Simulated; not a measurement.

Computed with an electronic-structure code (DFT PBE, scalar-relativistic, plane waves, PAW, unless a step's input says otherwise).

### Step 1. The starting structure

The structure is tetragonal, space group P4mm (No. 99). The conventional cell has a = 5.043 Å, b = 5.043 Å, c = 6.658 Å, α = 90.00°, β = 90.00°, γ = 90.00°. Tl (site symmetry 2mm) is surrounded by 1 H at 2.75 Å and 2 Sn at 2.92 Å. Tl (site symmetry 4mm) is surrounded by 4 H at 2.52 Å and 1 Sn at 2.58 Å. Sn (site symmetry 4mm) has 5 Tl at 2.58 to 2.92 Å as nearest neighbours. H (site symmetry 2mm) has 3 Tl at 2.52 to 2.75 Å as nearest neighbours.

Structure file:

```
Tl Sn H
1.0
     5.04280    0.00000    0.00000
     0.00000    5.04280    0.00000
     0.00000    0.00000    6.65753
Tl Sn H
3 1 2
Direct
  0.00000 0.50000 0.19889
  0.50000 0.00000 0.19889
  0.50000 0.50000 0.80601
  0.50000 0.50000 0.41904
  0.00000 0.50000 0.78633
  0.50000 0.00000 0.78633
```

Recipe of the guess: random cell by space group and Wyckoff sites (P4mm, No. 99). The dimensions are guesses.

### Step 2. A first look at the guess

File input.yaml:

```yaml
crystal:
  lattice:
    - [5.04279521, 0.0, 0.0]
    - [0.0, 5.04279521, 0.0]
    - [0.0, 0.0, 6.657527]
  atoms:
    - { symbol: Tl, position: [0.0, 0.5, 0.19888816] }
    - { symbol: Tl, position: [0.5, 0.0, 0.19888816] }
    - { symbol: Tl, position: [0.5, 0.5, 0.80601199] }
    - { symbol: Sn, position: [0.5, 0.5, 0.41903821] }
    - { symbol: H, position: [0.0, 0.5, 0.78632794] }
    - { symbol: H, position: [0.5, 0.0, 0.78632794] }
basis:
  ecutwfc: 420
kpoints:
  mp_grid: { grid: [4, 4, 4] }
hamiltonian:
  xc: pbe
scf:
  occupations: { method: gaussian, width: 0.1 }
  lower_state_search: "off"
output:
  forces: true
  stress: true
  eigenvalues: true
```

On the command line:

```bash
$ dft run input.yaml --threads 1 --pin off --max-ram 2560MiB --backend cpu --events-out ev --progress --plain --runs-dir out
```

What time and memory should one allow on 1 thread of Arm Neoverse V1, shared host?

About 9.3 s, with a peak of 0.38 GiB.
